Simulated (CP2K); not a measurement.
**One shape, several levels: doublet CH3BCl2O+**

We compute a comparison of 4 runs (UB3LYP/6-31G*, AM1, PM6, GFN1-xTB) of doublet CH3BCl2O+. 

Program for the calculation: CP2K 2026.2.

7 further runs of the same task are left out: 5 that didn't finish, 2 set aside as unsound or not needed.

### Step 1. The system as given

CH3BCl2O+ has 8 atoms, charge +1, and is taken as a doublet. SMILES of the parent species: `COB(Cl)Cl`. The coordinates come from a PBE0-D4/def2-TZVP relaxation. That shape belongs to the parent species and isn't relaxed for this state.

Bond lengths: C1–O2 1.417 Å, O2–B3 1.331 Å, B3–Cl4 1.752 Å, B3–Cl5 1.763 Å, C1–H6 1.090 Å, C1–H7 1.091 Å, C1–H8 1.091 Å. Angles: C1–O2–B3 126.0°, O2–B3–Cl4 118.1°, O2–B3–Cl5 123.2°, Cl4–B3–Cl5 118.7°, O2–C1–H6 107.8°, O2–C1–H7 111.7°, O2–C1–H8 108.7°, H6–C1–H7 109.9°, H6–C1–H8 109.2°, H7–C1–H8 109.6°.

### Step 2. The energy at UB3LYP/6-31G(d) (spherical functions) (run 1)

molecule.inp

```
&FORCE_EVAL
  METHOD QS
  &DFT
    BASIS_SET_FILE_NAME ./6_31gs.basis
    POTENTIAL_FILE_NAME POTENTIAL
    CHARGE 1
    MULTIPLICITY 2
    UKS T
    &QS
      METHOD GAPW
      EPS_DEFAULT 1.0E-10
    &END
    &MGRID
      CUTOFF 280
      REL_CUTOFF 50
      NGRIDS 4
    &END
    &POISSON
      PERIODIC NONE
      POISSON_SOLVER MULTIPOLE
    &END
    &SCF
      SCF_GUESS ATOMIC
      EPS_SCF 1.0E-05
      MAX_SCF 40
      &OT ON
        MINIMIZER CG
        PRECONDITIONER FULL_ALL
      &END
      &OUTER_SCF
        EPS_SCF 1.0E-05
        MAX_SCF 5
      &END
    &END
    &XC
      &XC_FUNCTIONAL
        &HYB_GGA_XC_B3LYP
        &END
      &END
      &HF
        FRACTION 0.2
        &SCREENING
          EPS_SCHWARZ 1.0E-10
          SCREEN_ON_INITIAL_P F
        &END
        &INTERACTION_POTENTIAL
          POTENTIAL_TYPE COULOMB
        &END
        &MEMORY
          MAX_MEMORY 1050
        &END
      &END
    &END
    &PRINT
      &MOMENTS
        PERIODIC F
        REFERENCE COM
        MAX_MOMENT 1
      &END
      &MO_CUBES
        NLUMO 2
        NHOMO -1
        WRITE_CUBE F
      &END
      &LOWDIN ON
      &END
      &HIRSHFELD OFF
      &END
    &END
  &END
  &SUBSYS
    &CELL
      ABC [angstrom] 8.7 10.6 11.3
      PERIODIC NONE
    &END
    &COORD
      C     -0.173000    -0.644100     0.940400
      O      0.000100    -0.547100    -0.462300
      B      0.213000     0.573500    -1.147500
      Cl     0.382900     0.455700    -2.887600
      Cl     0.331800     2.160700    -0.389600
      H      0.452100    -1.462400     1.297300
      H      0.104200     0.282000     1.445200
      H     -1.218800    -0.875400     1.148200
    &END
    &TOPOLOGY
      &CENTER_COORDINATES
      &END
    &END
    &KIND C
      BASIS_SET 6-31Gs
      POTENTIAL ALL
      LEBEDEV_GRID 194
      RADIAL_GRID 100
    &END
    &KIND O
      BASIS_SET 6-31Gs
      POTENTIAL ALL
      LEBEDEV_GRID 194
      RADIAL_GRID 100
    &END
    &KIND B
      BASIS_SET 6-31Gs
      POTENTIAL ALL
      LEBEDEV_GRID 194
      RADIAL_GRID 100
    &END
    &KIND Cl
      BASIS_SET 6-31Gs
      POTENTIAL ALL
      LEBEDEV_GRID 194
      RADIAL_GRID 100
    &END
    &KIND H
      BASIS_SET 6-31Gs
      POTENTIAL ALL
      LEBEDEV_GRID 194
      RADIAL_GRID 100
    &END
  &END
&END

&GLOBAL
  PROJECT molecule
  RUN_TYPE ENERGY
  PRINT_LEVEL MEDIUM
&END
```

Run with:

```sh
$ OMP_NUM_THREADS=1 cp2k.psmp molecule.inp > molecule.out
```

What it wrote:

```text
CP2K| version string:                                       CP2K version 2026.2
[...]
 GLOBAL| Method name                                                        CP2K
[...]
 GLOBAL| Run type                                                         ENERGY
[...]
 DFT| Spin unrestricted (spin-polarized) Kohn-Sham calculation               UKS
 DFT| Multiplicity                                                             2
[...]
 DFT| Charge                                                                   1
[...]
 FUNCTIONAL| HYB_GGA_XC_B3LYP:
[...]
 QS| Method:                                                                GAPW
[...]
 QS| Density cutoff [a.u.]:                                                140.0
[...]
 QS| Relative density cutoff [a.u.]:                                        25.0
[...]
                             - Atoms:                                          8
[...]
                             - Spherical basis functions:                     84
[...]
 Number of electrons:                                                         28
[...]
     1 OT CG       0.15E+00   10.5     0.20838022     -1011.7812158034 -1.01E+03
[...]
    17 OT CG       0.46E+00    4.8     0.00000906     -1060.0960043244 -1.19E-07
  *** SCF run converged in    17 steps ***
[...]
  Overlap energy of the core charge distribution:               0.00001164942410
  Self energy of the core charge distribution:               -520.19147932575333
  Core Hamiltonian energy:                                   -549.98052440819993
  Hartree energy:                                             134.42983131260047
  Exchange-correlation energy:                                -11.85615936085838
  Hartree-Fock Exchange energy:                               -14.63355820146306
[...]
  Dipole moment [Debye]
    X= -0.5061525E+00 Y= -0.1399344E+01 Z=  0.2368004E+01  Total=      2.7967478
[...]
 HOMO - LUMO gap [eV] :    1.127312
 ENERGY| Total FORCE_EVAL ( QS ) energy [hartree]          -1060.096004324395835
[...]
```

Wall time 7.6 min (1 thread of Intel Xeon at 2.70GHz, shared host); peak memory 0.79 GiB.

### Step 3. The energy at AM1 (run 2)

molecule.inp

```
&GLOBAL
 PROJECT molecule
 RUN_TYPE ENERGY
 PRINT_LEVEL MEDIUM
&END
&FORCE_EVAL
 METHOD QUICKSTEP
 &DFT
  CHARGE 1
  MULTIPLICITY 2
  LSD T
  &QS
   METHOD AM1
   EPS_DEFAULT 1.0E-10
   &SE
    &COULOMB
     CUTOFF [angstrom] 50
     RC_RANGE [angstrom] 0
    &END
    &EXCHANGE
     CUTOFF [angstrom] 50
     RC_RANGE [angstrom] 0
    &END
   &END
  &END
  &POISSON
   PERIODIC NONE
   POISSON_SOLVER ANALYTIC
  &END
  &SCF
   SCF_GUESS ATOMIC
   EPS_SCF 1.0E-06
   MAX_SCF 50
   &OT ON
    MINIMIZER DIIS
    PRECONDITIONER FULL_SINGLE_INVERSE
   &END
   &OUTER_SCF
    EPS_SCF 1.0E-06
    MAX_SCF 10
   &END
  &END
  &PRINT
   &MOMENTS
    PERIODIC F
    REFERENCE COM
    MAX_MOMENT 1
   &END
   &MO_CUBES
    NLUMO 3
    NHOMO -1
    WRITE_CUBE F
   &END
   &HIRSHFELD OFF
   &END
  &END
 &END
 &SUBSYS
  &CELL
   ABC [angstrom] 9.7 11.6 12.3
   PERIODIC NONE
  &END
  &COORD
   C      5.060350     4.806750     7.811600
   O      5.233450     4.903750     6.408900
   B      5.446350     6.024350     5.723700
   Cl     5.616250     5.906550     3.983600
   Cl     5.565150     7.611550     6.481600
   H      5.685450     3.988450     8.168500
   H      5.337550     5.732850     8.316400
   H      4.014550     4.575450     8.019400
  &END
 &END
&END
```

Run with:

```sh
$ OMP_NUM_THREADS=1 cp2k.psmp -i molecule.inp > molecule.out 2>&1
```

What it wrote:

```text
CP2K| version string:                                       CP2K version 2026.2
[...]
 GLOBAL| Method name                                                        CP2K
[...]
 GLOBAL| Run type                                                         ENERGY
[...]
                             - Atoms:                                          8
[...]
                             - Spherical basis functions:                     23
[...]
 Number of electrons:                                                         15
[...]
     1 OT DIIS     0.80E-01    0.0     0.18152089       -42.2338602811 -4.22E+01
[...]
     7 OT DIIS     0.80E-01    0.0     0.00000083       -47.7174794210 -7.64E-10
  *** SCF run converged in     7 steps ***
  Core-core repulsion energy [eV]:                           2031.29974408190242
  Core Hamiltonian energy [eV]:                             -2069.66917596532130
  Two-electron integral energy [eV]:                        -2520.17843461629627
  Electronic energy [eV]:                                   -3329.75839327346966
  Total energy [eV]:                                        -1298.45864919156725
  Atomic reference energy [eV]:                              1304.38876384997502
  Heat of formation [kcal/mol]:                               136.75170356367141
[...]
 SE_DIPOLE| Moment [Debye]          1.41258364       4.60422883      -5.73924479
 SE_DIPOLE| Derivative [a.u.]       0.00000000       0.00000000       0.00000000
 *** WARNING in qs_scf_post_se.F:140 :: Printing of MO cube files not ***
 *** implemented for Semi-Empirical method.                           ***
 ENERGY| Total FORCE_EVAL ( QS ) energy [hartree]            -47.717479420978336
[...]
```

Run time: 3 s. Hardware: 1 thread of Intel Xeon at 2.70GHz, shared host; peak memory 0.19 GiB.

Run 3 isn't shown in full; the table further down has it.

### Step 4. A single-point energy at GFN1-xTB (run 4)

gas.inp

```
&FORCE_EVAL
  METHOD QUICKSTEP
  &DFT
    CHARGE 1
    MULTIPLICITY 2
    UNRESTRICTED_KOHN_SHAM T
    &QS
      METHOD XTB
      EPS_DEFAULT 1.0E-10
      &XTB
        GFN_TYPE 1
        CHECK_ATOMIC_CHARGES F
      &END XTB
    &END QS
    # no periodic images
    &POISSON
      PERIODIC NONE
      POISSON_SOLVER ANALYTIC
    &END POISSON
    &SCF
      SCF_GUESS ATOMIC
      EPS_SCF 1.0E-07
      MAX_SCF 50
      &OT ON
        MINIMIZER CG
        PRECONDITIONER FULL_ALL
      &END OT
      &OUTER_SCF
        EPS_SCF 1.0E-07
        MAX_SCF 8
      &END OUTER_SCF
    &END SCF
    &PRINT
      &MOMENTS
        PERIODIC F
        REFERENCE COM
        MAX_MOMENT 1
      &END MOMENTS
      &MO_CUBES
        NLUMO 5
        NHOMO -1
        WRITE_CUBE F
      &END MO_CUBES
      &HIRSHFELD OFF
      &END HIRSHFELD
    &END PRINT
  &END DFT
  # atoms, cell and kinds
  &SUBSYS
    # box in angstrom
    &CELL
      ABC [angstrom] 11.7 13.6 14.3
      PERIODIC NONE
    &END CELL
    &COORD
      C      6.060350     5.806750     8.811600
      O      6.233450     5.903750     7.408900
      B      6.446350     7.024350     6.723700
      Cl     6.616250     6.906550     4.983600
      Cl     6.565150     8.611550     7.481600
      H      6.685450     4.988450     9.168500
      H      6.337550     6.732850     9.316400
      H      5.014550     5.575450     9.019400
    &END COORD
  &END SUBSYS
&END FORCE_EVAL

&GLOBAL
  PROJECT gas
  RUN_TYPE ENERGY
  PRINT_LEVEL MEDIUM
&END GLOBAL
```

Run with:

```sh
$ OMP_NUM_THREADS=1 cp2k.psmp -i gas.inp > gas.out 2>&1
```

What it wrote:

```text
CP2K| version string:                                       CP2K version 2026.2
[...]
 GLOBAL| Method name                                                        CP2K
[...]
 GLOBAL| Run type                                                         ENERGY
[...]
                             - Atoms:                                          8
[...]
                             - Spherical basis functions:                     36
[...]
 Number of electrons:                                                         15
[...]
     1 OT CG       0.15E+00    0.0     0.05258546       -17.7483505467 -1.77E+01
[...]
    36 OT CG       0.21E+00    0.0     0.00000008       -17.8988765799 -1.53E-12
  *** SCF run converged in    36 steps ***
[...]
 TB_DIPOLE| Moment [Debye]         -0.11714191       0.33277943       1.32636003
 TB_DIPOLE| Derivative [a.u.]       0.00000000       0.00000000       0.00000000
[...]
 ENERGY| Total FORCE_EVAL ( QS ) energy [hartree]            -17.898876579941994
[...]
```

Wall time 2.8 s (1 thread of Intel Xeon at 2.70GHz, shared host); peak memory 0.2 GiB.

### Step 5. All runs side by side

```
run                                level  scheme  SCF convergence threshold   energy (Eh)  wall time
  1  UB3LYP/6-31G* (spherical functions)    GAPW                      1e-05  -1060.096004    7.6 min
  2                                  AM1       –                      1e-06    -47.717479        3 s
  3                                  PM6       –                      1e-07    -37.179409      2.9 s
  4                             GFN1-xTB       –                      1e-07    -17.898877      2.8 s
```

### Step 6. Results

| quantity | value |
| --- | --- |
| run 4: total energy | -17.89888 Eh |
| run 4: HOMO energy (highest over α and β) | -18.18 eV |
| run 4: dispersion energy | -7.30 kJ/mol |

What this shows: Force-field and semi-empirical energies have zeros of their own, so their totals don't compare. All runs together took 7.8 min, the longest 7.6 min.
